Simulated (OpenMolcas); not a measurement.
# Tb²⁺ among point charges: CASSCF levels and susceptibility

Aim: the splitting of the states of Tb²⁺ in the field of 4 point charges, its lowest levels with spin-orbit coupling and its magnetic susceptibility.

Method: state-averaged CASSCF, spin-orbit coupling by RASSI with atomic mean-field integrals. Code: OpenMolcas 26.06.

**1. What is computed**

| Item | Value |
| --- | --- |
| Species | Tb²⁺ (terbium, Z = 65, 63 electrons) |
| Basis | ANO-RCC-VDZP [7s6p4d2f1g], 68 functions |
| Scalar Hamiltonian | DKH2, point nucleus |
| Inactive shells | 1s 2s 2p 3s 3p 3d 4s 4p 4d 5s 5p |
| Active space | 9 electrons in 7 orbitals (4f) |
| Some configurations of this space | 4f⁹ |
| Orbitals | optimised for the highest spin of each parity, averaged over all roots |

The outer shells:

4f9
```
4f [↑↓][↑↓][↑ ][↑ ][↑ ][↑ ][↑ ]
```

The ion sits among 4 point charges of -2 e arranged as a tetrahedron (Td), 2.58 Å from the ion.

The work runs as a chain of OpenMolcas steps in one folder; each step below is one input file. Labels, J, g values, rates, χT and fits are worked out afterwards by a script from the matrices that RASSI stores.

**2. One- and two-electron integrals**

a.inp reads:

```
&GATEWAY
Coord
1

Tb 0.0 0.0 0.0
Basis=ANO-RCC-VDZP
Group=NoSym
NoMove
AngMom=0.0 0.0 0.0
AMFI
XField
4 Angstrom 0
1.489564 1.489564 1.489564 -2.000000
1.489564 -1.489564 -1.489564 -2.000000
-1.489564 1.489564 -1.489564 -2.000000
-1.489564 -1.489564 1.489564 -2.000000
&SEWARD
```

The run is started by

```
$ OMP_NUM_THREADS=1 MOLCAS_MEM=2252 MOLCAS_PROJECT=a pymolcas a.inp > a.log
```

The program printed:

```text
Basis set label: TB.ANO-RCC...7S6P4D2F1G.

      Electronic valence basis set:
      ------------------
      Associated Effective Charge  65.000000 au
      Associated Actual Charge     65.000000 au
      Nuclear Model: Point charge

      Shell  nPrim  nBasis  Cartesian Spherical Contaminant
         s      25       7        X
         p      22       6        X
         d      15       4                 X
         f      11       2                 X
         g       4       1                 X
                  Relativistic Douglas-Kroll-Hess integrals:
                    - DKH order of Hamiltonian: 2
                    - DKH order of Properties : 0
                  Atomic mean-field integrals
```

**3. CASSCF: sextets, 21 roots**

a.inp reads:

```
&RASSCF
FileOrb=start.orb
Symmetry=1
Spin=6
nActEl=9 0 0
Inactive=27
Ras2=7
CIRoot=21 21 1
SDav=21
CIMx=300
Iter=120 100
PrWF=0.3
OrbListing=Nothing
MaxOrb=0
>>> COPY $Project.JobIph JOB001
```

The run is started by

```
$ OMP_NUM_THREADS=1 MOLCAS_MEM=2252 MOLCAS_PROJECT=a pymolcas a.inp > a.log
```

start.orb holds the contracted functions of the basis, ordered by shell, or the orbitals of the step before.

The program printed:

```text
Wave function specifications:
      -----------------------------

      Number of closed shell electrons          54
      Number of electrons in active shells       9
      Max number of holes in RAS1 space          0
      Max nr of electrons in RAS3 space          0
      Number of inactive orbitals               27
      Number of active orbitals                  7
      Number of secondary orbitals              34
      Spin quantum number                      2.5
      State symmetry                             1
Orbital specifications:
      -----------------------

      Symmetry species                           1
                                                 a
      Frozen orbitals                            0
      Inactive orbitals                         27
      Active orbitals                            7
      RAS1 orbitals                              0
      RAS2 orbitals                              7
      RAS3 orbitals                              0
      Secondary orbitals                        34
      Deleted orbitals                           0
      Number of basis functions                 68
      Number of CSFs                            21
      Number of root(s) required                21
      Iter CI   SX   CI       RASSCF       Energy    max ROT     max BLB   max BLB  Level Ln srch  Step   QN
          iter iter root      energy       change     param      element    value   shift minimum  type update
 Nr of preliminary CI iterations:   1
      Total energies have been shifted. Add               -11000.00 au
        1   1    9    0  -701.26880609    0.00E+00  -2.89E-02   31  56 1 -1.02E-01*  0.52   0.00    SX    NO
        2   1    9    0  -701.27771355   -8.91E-03*  2.43E-02   29  54 1  8.51E-02*  0.34   0.00    SX    NO
        3   1    9    0  -701.27959051   -1.88E-03* -2.33E-02   31  56 1 -8.25E-02*  0.51   0.00    SX    NO
        4   1    9    0  -701.28179129   -2.20E-03*  2.18E-02   33  58 1  7.51E-02*  0.35   0.00    SX    NO
        5   1    9    0  -701.28229005   -4.99E-04* -1.01E-02   31  56 1 -7.25E-02*  0.50   0.51    LS   YES
        6   1    8    0  -701.29006613   -7.78E-03* -3.59E-03   29  54 1 -4.71E-03*  0.43   1.06    QN   YES
        7   1    7    0  -701.29018028   -1.14E-04* -4.34E-03   25  44 1  2.13E-03*  0.42   1.65    QN   YES
        8   1    7    0  -701.29023285   -5.26E-05* -1.76E-03   33  58 1  1.25E-03*  0.42   1.27    QN   YES
        9   1    7    0  -701.29024020   -7.35E-06*  5.79E-04   26  46 1 -4.83E-04*  0.42   1.29    QN   YES
       10   1    7    0  -701.29024135   -1.14E-06* -2.37E-04   25  44 1 -2.78E-04*  0.42   1.34    QN   YES
       11   1    6    0  -701.29024158   -2.31E-07*  1.35E-04   33  58 1 -7.90E-05   0.42   1.31    QN   YES
       12   1    5    0  -701.29024161   -3.32E-08*  3.62E-05   33  58 1 -2.69E-05   0.42   1.19    QN   YES
       13   1    4    0  -701.29024162   -2.56E-09   1.23E-05   27  43 1  1.05E-05   0.42   1.25    QN   YES
      Convergence after 13 iterations
       14   1    4    0  -701.29024162   -3.38E-10   1.23E-05   27  43 1  3.97E-06   0.42   1.25    QN   YES
      Natural orbitals and occupation numbers for root  1
      sym 1:   1.000000   1.063087   1.063087   1.663980   1.272932   1.272932   1.663980
      Natural orbitals and occupation numbers for root  2
      sym 1:   1.655472   1.055528   1.655472   1.288999   1.288999   1.000000   1.055528
      Natural orbitals and occupation numbers for root  3
      sym 1:   1.665632   1.000000   1.077441   1.665632   1.256928   1.077441   1.256928
::    RASSCF root number  1 Total energy: -11701.32190060
::    RASSCF root number  2 Total energy: -11701.32190060
::    RASSCF root number  3 Total energy: -11701.32190060
::    RASSCF root number  4 Total energy: -11701.32166491
::    RASSCF root number  5 Total energy: -11701.32166491
::    RASSCF root number  6 Total energy: -11701.32145470
::    RASSCF root number  7 Total energy: -11701.32145470
::    RASSCF root number  8 Total energy: -11701.32145470
::    RASSCF root number  9 Total energy: -11701.32080483
::    RASSCF root number 10 Total energy: -11701.32080483
::    RASSCF root number 11 Total energy: -11701.32080483
::    RASSCF root number 12 Total energy: -11701.29050634
::    RASSCF root number 13 Total energy: -11701.29037252
::    RASSCF root number 14 Total energy: -11701.29037252
::    RASSCF root number 15 Total energy: -11701.29037252
::    RASSCF root number 16 Total energy: -11701.29000039
::    RASSCF root number 17 Total energy: -11701.29000039
::    RASSCF root number 18 Total energy: -11701.29000039
::    RASSCF root number 19 Total energy: -11701.17587955
::    RASSCF root number 20 Total energy: -11701.17587955
::    RASSCF root number 21 Total energy: -11701.17587955
```

**4. Reference wave functions, quartets, 162 roots**

a.inp reads:

```
&RASSCF
FileOrb=start.orb
Symmetry=1
Spin=4
nActEl=9 0 0
Inactive=27
Ras2=7
CIRoot=162 162 1
SDav=224
CIMx=300
Iter=120 100
PrWF=0.3
OrbListing=Nothing
MaxOrb=0
CIOnly
>>> COPY $Project.JobIph JOB002
```

The program printed:

```text
Wave function specifications:
      -----------------------------

      Number of closed shell electrons          54
      Number of electrons in active shells       9
      Max number of holes in RAS1 space          0
      Max nr of electrons in RAS3 space          0
      Number of inactive orbitals               27
      Number of active orbitals                  7
      Number of secondary orbitals              34
      Spin quantum number                      1.5
      State symmetry                             1
Orbital specifications:
      -----------------------

      Symmetry species                           1
                                                 a
      Frozen orbitals                            0
      Inactive orbitals                         27
      Active orbitals                            7
      RAS1 orbitals                              0
      RAS2 orbitals                              7
      RAS3 orbitals                              0
      Secondary orbitals                        34
      Deleted orbitals                           0
      Number of basis functions                 68
      Number of CSFs                           224
      Number of root(s) required               162
      Iter CI   SX   CI       RASSCF       Energy    max ROT     max BLB   max BLB  Level Ln srch  Step   QN
          iter iter root      energy       change     param      element    value   shift minimum  type update
 Nr of preliminary CI iterations:   1
        1   1    0    0-11701.16421285    0.00E+00   0.00E+00   28  53 1 -1.19E-02*  0.00   0.00    SX    NO
      Natural orbitals and occupation numbers for root  1
      sym 1:   1.397533   1.032477   1.258308   1.397533   1.258308   1.258308   1.397533
      Natural orbitals and occupation numbers for root  2
      sym 1:   1.413304   1.087486   1.285271   1.419690   1.126613   1.224168   1.443468
      Natural orbitals and occupation numbers for root  3
      sym 1:   1.419393   1.106011   1.116293   1.266730   1.404550   1.279456   1.407568
::    RASSCF root number  1 Total energy: -11701.21862781
::    RASSCF root number  2 Total energy: -11701.21857829
::    RASSCF root number  3 Total energy: -11701.21857829
::    RASSCF root number  4 Total energy: -11701.21857829
::    RASSCF root number  5 Total energy: -11701.21849323
::    RASSCF root number  6 Total energy: -11701.21849323
::    RASSCF root number  7 Total energy: -11701.21849323
::    RASSCF root number  8 Total energy: -11701.21825935
::    RASSCF root number  9 Total energy: -11701.21795954
::    RASSCF root number 10 Total energy: -11701.21795954
::    RASSCF root number 11 Total energy: -11701.21795954
::    RASSCF root number 12 Total energy: -11701.21790912
::    RASSCF root number 13 Total energy: -11701.21790912
::    RASSCF root number 14 Total energy: -11701.21760162
::    RASSCF root number 15 Total energy: -11701.21704946
::    RASSCF root number 16 Total energy: -11701.21704946
::    RASSCF root number 17 Total energy: -11701.21704946
::    RASSCF root number 18 Total energy: -11701.21693639
::    RASSCF root number 19 Total energy: -11701.21690501
::    RASSCF root number 20 Total energy: -11701.21690501
::    RASSCF root number 21 Total energy: -11701.21690501
::    RASSCF root number 22 Total energy: -11701.21689576
::    RASSCF root number 23 Total energy: -11701.21689576
::    RASSCF root number 24 Total energy: -11701.21689576
::    RASSCF root number 25 Total energy: -11701.21677086
::    RASSCF root number 26 Total energy: -11701.21677086
::    RASSCF root number 27 Total energy: -11701.21677086
::    RASSCF root number 28 Total energy: -11701.21668853
::    RASSCF root number 29 Total energy: -11701.21668853
::    RASSCF root number 30 Total energy: -11701.21663096
```

CIOnly: the orbitals of an earlier block are kept, and only the CI is solved.

**5. CASSCF: doublets, 162 roots**

a.inp reads:

```
&RASSCF
FileOrb=start.orb
Symmetry=1
Spin=2
nActEl=9 0 0
Inactive=27
Ras2=7
CIRoot=162 162 1
SDav=490
CIMx=300
Iter=120 100
PrWF=0.3
OrbListing=Nothing
MaxOrb=0
CIOnly
>>> COPY $Project.JobIph JOB003
```

The program printed:

```text
Wave function specifications:
      -----------------------------

      Number of closed shell electrons          54
      Number of electrons in active shells       9
      Max number of holes in RAS1 space          0
      Max nr of electrons in RAS3 space          0
      Number of inactive orbitals               27
      Number of active orbitals                  7
      Number of secondary orbitals              34
      Spin quantum number                      0.5
      State symmetry                             1
Orbital specifications:
      -----------------------

      Symmetry species                           1
                                                 a
      Frozen orbitals                            0
      Inactive orbitals                         27
      Active orbitals                            7
      RAS1 orbitals                              0
      RAS2 orbitals                              7
      RAS3 orbitals                              0
      Secondary orbitals                        34
      Deleted orbitals                           0
      Number of basis functions                 68
      Number of CSFs                           490
      Number of root(s) required               162
      Iter CI   SX   CI       RASSCF       Energy    max ROT     max BLB   max BLB  Level Ln srch  Step   QN
          iter iter root      energy       change     param      element    value   shift minimum  type update
 Nr of preliminary CI iterations:   1
        1   1    0    0-11701.13285487    0.00E+00   0.00E+00   28  53 1 -1.51E-02*  0.00   0.00    SX    NO
      Natural orbitals and occupation numbers for root  1
      sym 1:   1.142419   1.077665   1.542606   1.414257   1.262042   1.230036   1.330975
      Natural orbitals and occupation numbers for root  2
      sym 1:   1.536565   1.076471   1.156584   1.181468   1.407418   1.259985   1.381508
      Natural orbitals and occupation numbers for root  3
      sym 1:   1.371995   1.083254   1.196083   1.547283   1.174193   1.271226   1.355965
::    RASSCF root number  1 Total energy: -11701.16681406
::    RASSCF root number  2 Total energy: -11701.16681406
::    RASSCF root number  3 Total energy: -11701.16681406
::    RASSCF root number  4 Total energy: -11701.16681001
::    RASSCF root number  5 Total energy: -11701.16681001
::    RASSCF root number  6 Total energy: -11701.16669612
::    RASSCF root number  7 Total energy: -11701.16669612
::    RASSCF root number  8 Total energy: -11701.16669612
::    RASSCF root number  9 Total energy: -11701.16663660
::    RASSCF root number 10 Total energy: -11701.16663660
::    RASSCF root number 11 Total energy: -11701.16663660
::    RASSCF root number 12 Total energy: -11701.16615206
::    RASSCF root number 13 Total energy: -11701.16610852
::    RASSCF root number 14 Total energy: -11701.16610852
::    RASSCF root number 15 Total energy: -11701.16610852
::    RASSCF root number 16 Total energy: -11701.16609036
::    RASSCF root number 17 Total energy: -11701.16609036
::    RASSCF root number 18 Total energy: -11701.15991530
::    RASSCF root number 19 Total energy: -11701.15991530
::    RASSCF root number 20 Total energy: -11701.15991530
::    RASSCF root number 21 Total energy: -11701.15979744
::    RASSCF root number 22 Total energy: -11701.15979744
::    RASSCF root number 23 Total energy: -11701.15972978
::    RASSCF root number 24 Total energy: -11701.15972978
::    RASSCF root number 25 Total energy: -11701.15972978
::    RASSCF root number 26 Total energy: -11701.15960941
::    RASSCF root number 27 Total energy: -11701.15919612
::    RASSCF root number 28 Total energy: -11701.15919612
::    RASSCF root number 29 Total energy: -11701.15919612
::    RASSCF root number 30 Total energy: -11701.15915341
```

CIOnly: the orbitals of an earlier block are kept, and only the CI is solved.

[end of part 1 of 2]

Time and hardware: the OpenMolcas run behind this took 76 s on one thread (processor not recorded).
